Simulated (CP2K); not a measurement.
# PM3 run of CH2GeNO (SMILES O=C=[N][GeH2])

Aim: the energy difference between two shapes of CH2GeNO at PM3, from 2 runs. 

Program for the calculation: CP2K 2026.2.

2 further runs of the same task are left out: 1 that didn't finish, 1 set aside as unsound or not needed.

### Step 1. Starting point

The species is CH2GeNO (6 atoms), meant as a doublet with charge 0. As SMILES, `O=C=[N][GeH2]`. The shape comes from GFN2-xTB, which is rough for such elements, and wasn't checked as a minimum.

Bond lengths: O1–C2 1.157 Å, C2–N3 1.192 Å, N3–Ge4 1.816 Å, Ge4–H5 1.568 Å, Ge4–H6 1.568 Å. Angles: O1–C2–N3 176.8°, C2–N3–Ge4 157.8°, N3–Ge4–H5 97.9°, N3–Ge4–H6 97.9°, H5–Ge4–H6 104.7°.

### Step 2. Energy and gradient at PM3

The input, qs.inp:

```
&GLOBAL
   PROJECT qs
   RUN_TYPE ENERGY_FORCE
   PRINT_LEVEL MEDIUM
&END GLOBAL
&FORCE_EVAL
   METHOD QUICKSTEP
   &DFT
      MULTIPLICITY 2
      LSD T
      &QS
         METHOD PM3
         EPS_DEFAULT 1.0E-10
         &SE
            &COULOMB
               CUTOFF [angstrom] 50
               RC_RANGE [angstrom] 0
            &END COULOMB
            &EXCHANGE
               CUTOFF [angstrom] 50
               RC_RANGE [angstrom] 0
            &END EXCHANGE
         &END SE
      &END QS
      # cluster boundary conditions
      &POISSON
         PERIODIC NONE
         POISSON_SOLVER ANALYTIC
      &END POISSON
      # SCF settings
      &SCF
         SCF_GUESS ATOMIC
         EPS_SCF 1.0E-07
         MAX_SCF 80
         ADDED_MOS 8
         &DIAGONALIZATION
            ALGORITHM STANDARD
         &END DIAGONALIZATION
         &MIXING
            METHOD DIRECT_P_MIXING
            ALPHA 0.4
         &END MIXING
      &END SCF
      # extra output
      &PRINT
         &MOMENTS
            PERIODIC F
            REFERENCE COM
            MAX_MOMENT 1
         &END MOMENTS
         &MO ON
            ENERGIES T
            OCCUPATION_NUMBERS T
            NDIGITS 6
            &EACH
               QS_SCF 0
            &END EACH
            ADD_LAST NUMERIC
         &END MO
         &HIRSHFELD OFF
         &END HIRSHFELD
      &END PRINT
   &END DFT
   # structure
   &SUBSYS
      &CELL
         ABC 14.8 15.8 14.9
         PERIODIC NONE
      &END CELL
      &COORD
         O      1.572780    -2.023410     1.090990
         C      0.913090    -1.188990     0.635580
         N      0.285900    -0.287170     0.172800
         Ge    -1.139800     0.570640    -0.553890
         H     -0.414870     1.167840    -1.808930
         H     -1.217110     1.761090     0.463460
      &END COORD
      &TOPOLOGY
         &CENTER_COORDINATES
         &END CENTER_COORDINATES
      &END TOPOLOGY
   &END SUBSYS
   &PRINT
      &FORCES ON
      &END FORCES
   &END PRINT
&END FORCE_EVAL
```

On the command line:

```sh
$ OMP_NUM_THREADS=1 cp2k.psmp qs.inp > qs.out
```

Output, cut to the lines that bear on the results:

```text
CP2K| version string:                                       CP2K version 2026.2
[...]
 GLOBAL| Method name                                                        CP2K
[...]
 GLOBAL| Run type                                                   ENERGY_FORCE
[...]
 *** WARNING in qs_environment.F:2210 :: More added MOs requested than     ***
 *** available. The full set of unoccupied MOs will be used. Use           ***
 *** 'ADDED_MOS -1' to always use all available MOs and to get rid of this ***
[...]
                             - Atoms:                                          6
[...]
                             - Spherical basis functions:                     18
[...]
 Number of electrons:                                                         11
[...]
     1 P_Mix/Diag. 0.40E+00    0.0     0.36097802       -20.6509854309 -2.07E+01
[...]
    38 DIIS/Diag.  0.51E-07    0.0     0.00000006       -25.3897105056 -1.10E-13
  *** SCF run converged in    38 steps ***
  Core-core repulsion energy [eV]:                           1008.56125204576017
  Core Hamiltonian energy [eV]:                             -1107.03060551001658
  Two-electron integral energy [eV]:                        -1184.83961021918617
  Electronic energy [eV]:                                   -1699.45041061960978
  Total energy [eV]:                                         -690.88915857384961
  Atomic reference energy [eV]:                               691.64129843899059
  Heat of formation [kcal/mol]:                                17.34475871058329
[...]
 SE_DIPOLE| Moment [Debye]          2.47433715      -1.37210150       1.23282510
 SE_DIPOLE| Derivative [a.u.]       0.00000000       0.00000000       0.00000000
 ENERGY| Total FORCE_EVAL ( QS ) energy [hartree]            -25.389710505568022
 FORCES| Atomic forces [hartree/bohr]
 FORCES|   Atom     x               y               z               |f|
 FORCES|      1  4.88439174E-02 -5.65542323E-02  3.23132002E-02   8.14140797E-02
 FORCES|      2 -1.64180377E-02 -1.22777742E-03 -5.37323763E-03   1.73185184E-02
 FORCES|      3 -3.61301751E-02  4.70709037E-02 -2.54784253E-02   6.45771607E-02
 FORCES|      4  3.32995121E-02  2.45302851E-02  5.44365741E-03   4.17160137E-02
 FORCES|      5 -1.77748475E-02 -4.68276820E-03  4.99867948E-03   1.90488929E-02
 FORCES|      6 -1.18203691E-02 -9.13641084E-03 -1.19038742E-02   1.91022865E-02
 FORCES| Sum     9.71445147E-17  3.53883589E-16  9.71445147E-17
 FORCES| Total atomic force                                       3.79615211E-16
[...]
```

It took 0.57 s on 1 thread of Arm Neoverse N1, shared host; peak memory 0.14 GiB.

### Step 3. The distorted shape at the same level

The input, gas.inp:

```
&FORCE_EVAL
  METHOD Quickstep
  &DFT
    MULTIPLICITY 2
    SPIN_POLARIZED T
    ! Quickstep
    &QS
      METHOD PM3
      EPS_DEFAULT 1.0E-10
      &SE
        &COULOMB
          CUTOFF [angstrom] 50
          RC_RANGE [angstrom] 0
        &END COULOMB
        &EXCHANGE
          CUTOFF [angstrom] 50
          RC_RANGE [angstrom] 0
        &END EXCHANGE
      &END SE
    &END QS
    ! no periodic images
    &POISSON
      PERIODIC NONE
      POISSON_SOLVER ANALYTIC
    &END POISSON
    ! SCF settings
    &SCF
      SCF_GUESS ATOMIC
      EPS_SCF 1.0E-07
      MAX_SCF 80
      ADDED_MOS 8
      &DIAGONALIZATION
        ALGORITHM STANDARD
      &END DIAGONALIZATION
      &MIXING
        METHOD DIRECT_P_MIXING
        ALPHA 0.4
      &END MIXING
    &END SCF
    ! extra output
    &PRINT
      &MOMENTS
        PERIODIC F
        REFERENCE COM
        MAX_MOMENT 1
      &END MOMENTS
      &MO ON
        ENERGIES T
        OCCUPATION_NUMBERS T
        NDIGITS 6
        &EACH
          QS_SCF 0
        &END EACH
        ADD_LAST NUMERIC
      &END MO
      &HIRSHFELD OFF
      &END HIRSHFELD
    &END PRINT
  &END DFT
  ! atoms, cell and kinds
  &SUBSYS
    ! vacuum box
    &CELL
      ABC 14.8 15.7 14.9
      PERIODIC NONE
    &END CELL
    &COORD
      O      1.484120    -1.940910     1.120054
      C      0.828944    -1.200072     0.688099
      N      0.393538    -0.390779     0.258950
      Ge    -1.093957     0.496943    -0.486582
      H     -0.343289     1.165065    -1.749432
      H     -1.305378     1.804872     0.582001
    &END COORD
    &TOPOLOGY
      &CENTER_COORDINATES
      &END CENTER_COORDINATES
    &END TOPOLOGY
  &END SUBSYS
  &PRINT
    &FORCES ON
    &END FORCES
  &END PRINT
&END FORCE_EVAL

&GLOBAL
  PROJECT_NAME gas
  RUN_TYPE ENERGY_FORCE
  PRINT_LEVEL MEDIUM
&END GLOBAL
```

On the command line:

```sh
$ OMP_NUM_THREADS=1 cp2k.psmp gas.inp > gas.out
```

Output, cut to the lines that bear on the results:

```text
CP2K| version string:                                       CP2K version 2026.2
[...]
 GLOBAL| Method name                                                        CP2K
[...]
 GLOBAL| Run type                                                   ENERGY_FORCE
[...]
                             - Atoms:                                          6
[...]
                             - Spherical basis functions:                     18
[...]
 Number of electrons:                                                         11
[...]
     1 P_Mix/Diag. 0.40E+00    0.0     0.35176313       -20.1927016114 -2.02E+01
[...]
    73 DIIS/Diag.  0.73E-07    0.0     0.00000010       -25.2332850547 -5.33E-14
  *** SCF run converged in    73 steps ***
  Core-core repulsion energy [eV]:                           1058.86321703136332
  Core Hamiltonian energy [eV]:                             -1116.65315002539432
  Two-electron integral energy [eV]:                        -1257.68534518291403
  Electronic energy [eV]:                                   -1745.49582261685123
  Total energy [eV]:                                         -686.63260558548791
  Atomic reference energy [eV]:                               691.64129843899059
  Heat of formation [kcal/mol]:                               115.50321027478707
[...]
 SE_DIPOLE| Moment [Debye]          3.21766494      -1.97031269       1.51108537
 SE_DIPOLE| Derivative [a.u.]       0.00000000       0.00000000       0.00000000
 ENERGY| Total FORCE_EVAL ( QS ) energy [hartree]            -25.233285054705213
 FORCES| Atomic forces [hartree/bohr]
 FORCES|   Atom     x               y               z               |f|
 FORCES|      1  2.16291592E-01 -2.61668217E-01  1.50977036E-01   3.71545925E-01
 FORCES|      2  9.01693977E-02 -2.72977793E-01  1.35514661E-01   3.17823251E-01
 FORCES|      3 -3.37823132E-01  5.39098652E-01 -2.96138166E-01   7.01747560E-01
 FORCES|      4  5.58604812E-02  4.46294268E-02  2.49644466E-02   7.57324415E-02
 FORCES|      5 -2.26831775E-02 -1.11378137E-02  1.63433797E-02   3.00945759E-02
 FORCES|      6 -1.81516121E-03 -3.79442555E-02 -3.16613576E-02   4.94520263E-02
 FORCES| Sum     2.77555756E-16  1.11022302E-16  1.94289029E-16
 FORCES| Total atomic force                                       3.56526824E-16
[...]
```

Run time: 0.68 s. Hardware: 1 thread of Arm Neoverse N1, shared host; peak memory 0.14 GiB.

### Step 4. Results

Level: PM3.

| quantity | value |
| --- | --- |
| first shape: total energy | -25.38971 Eh |
| first shape: dipole moment | 3.09 D |
| first shape: HOMO energy (highest over α and β) | -9.53 eV |
| first shape: LUMO energy (lowest over α and β) | -1.79 eV |
| first shape: heat of formation at this unrelaxed shape | 17.3 kcal/mol |
| first shape: largest force on an atom | 4.186 eV/Å |
| distorted shape: total energy | -25.23329 Eh |
| distorted shape: dipole moment | 4.06 D |
| distorted shape: HOMO energy (highest over α and β) | -9.93 eV |
| distorted shape: LUMO energy (lowest over α and β) | -1.84 eV |
| distorted shape: heat of formation at this unrelaxed shape | 115.5 kcal/mol |
| distorted shape: largest force on an atom | 36.085 eV/Å |
| energy change with the atoms displaced | 4.257 eV |

**Reading.** With the atoms displaced the energy rises by 4.26 eV (411 kJ/mol). The first shape isn't relaxed at this level, so the change isn't measured from a minimum. The largest force (first shape) is 4.19 eV/Å: the shape isn't a stationary point for this species at this level.
